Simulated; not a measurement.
# K2RhAuF6: a listed cell, distorted in several ways

Program: an electronic-structure code. Level of theory: DFT PBEsol, scalar-relativistic, plane waves, PAW. These are calculated values, not measurements.

### Step 1. The structure to begin with

Symmetry: Fm-3m, No. 225, cubic system. Conventional cell: a = 8.825 Å, b = 8.825 Å, c = 8.825 Å, α = 90.00°, β = 90.00°, γ = 90.00°. Around K (site symmetry -43m) lie 12 F at 3.12 Å. Around Rh (site symmetry m-3m) lie 6 F at 2.04 Å. Au (site symmetry m-3m) is surrounded by 6 F at 2.38 Å. Around F (site symmetry 4mm) lie 1 Rh at 2.04 Å and 1 Au at 2.38 Å.

Structure file:

```cif
data_structure
_symmetry_space_group_name_H-M 'Fm-3m'
_symmetry_Int_Tables_number 225
_cell_length_a 8.8246
_cell_length_b 8.8246
_cell_length_c 8.8246
_cell_angle_alpha 90.000
_cell_angle_beta 90.000
_cell_angle_gamma 90.000
_cell_volume 687.20
loop_
_atom_site_label
_atom_site_type_symbol
_atom_site_symmetry_multiplicity
_atom_site_Wyckoff_symbol
_atom_site_fract_x
_atom_site_fract_y
_atom_site_fract_z
_atom_site_occupancy
K1 K 8 c 0.25000 0.25000 0.75000 1
Rh1 Rh 4 a 0.00000 0.00000 0.00000 1
Au1 Au 4 b 0.50000 0.00000 0.00000 1
F1 F 24 e 0.23073 0.00000 0.00000 1
```

The structure comes from the Materials Project (structure only).

### Step 2. Strain and moves within the space group

The change: strain xx, yy, zz, yz, xz, xy = +2.7, +2.7, +2.7, +0.0, +0.0, +0.0 %; atoms moved by 0.15 Å root mean square, at most 0.19 Å.

Contents of input.yaml:

```yaml
crystal:
  lattice:
    - [0.0, 4.5334494285, 4.5334494285]
    - [4.5334494285, 0.0, 4.5334494285]
    - [4.5334494285, 4.5334494285, 0.0]
  atoms:
    - { symbol: K, position: [0.75, 0.75, 0.75] }
    - { symbol: K, position: [0.25, 0.25, 0.25] }
    - { symbol: Rh, position: [0.0, 0.0, 0.0], spin: 1.0 }
    - { symbol: Au, position: [0.5, 0.5, 0.5] }
    - { symbol: F, position: [0.7473226973, 0.2526773027, 0.2526773027] }
    - { symbol: F, position: [0.2526773027, 0.2526773027, 0.7473226973] }
    - { symbol: F, position: [0.2526773027, 0.7473226973, 0.7473226973] }
    - { symbol: F, position: [0.2526773027, 0.7473226973, 0.2526773027] }
    - { symbol: F, position: [0.7473226973, 0.2526773027, 0.7473226973] }
    - { symbol: F, position: [0.7473226973, 0.7473226973, 0.2526773027] }
basis:
  ecutwfc: 420
kpoints:
  mp_grid: { grid: [8, 8, 8] }
hamiltonian:
  xc: pbesol
scf:
  occupations: { method: gaussian, width: 0.05 }
output:
  forces: true
  stress: true
  eigenvalues: true
  populations: true
magnetization:
  spin_polarized: true
```

On the command line:

```
$ dft run input.yaml --threads 2 --pin off --max-ram 2662MiB --backend cpu --events-out ev --progress --plain --runs-dir out
```

**Question.** How long does this run take on 2 threads of an x86-64 CPU, shared host, and how much memory does it need?

About 67 s, with a peak of 0.83 GiB.
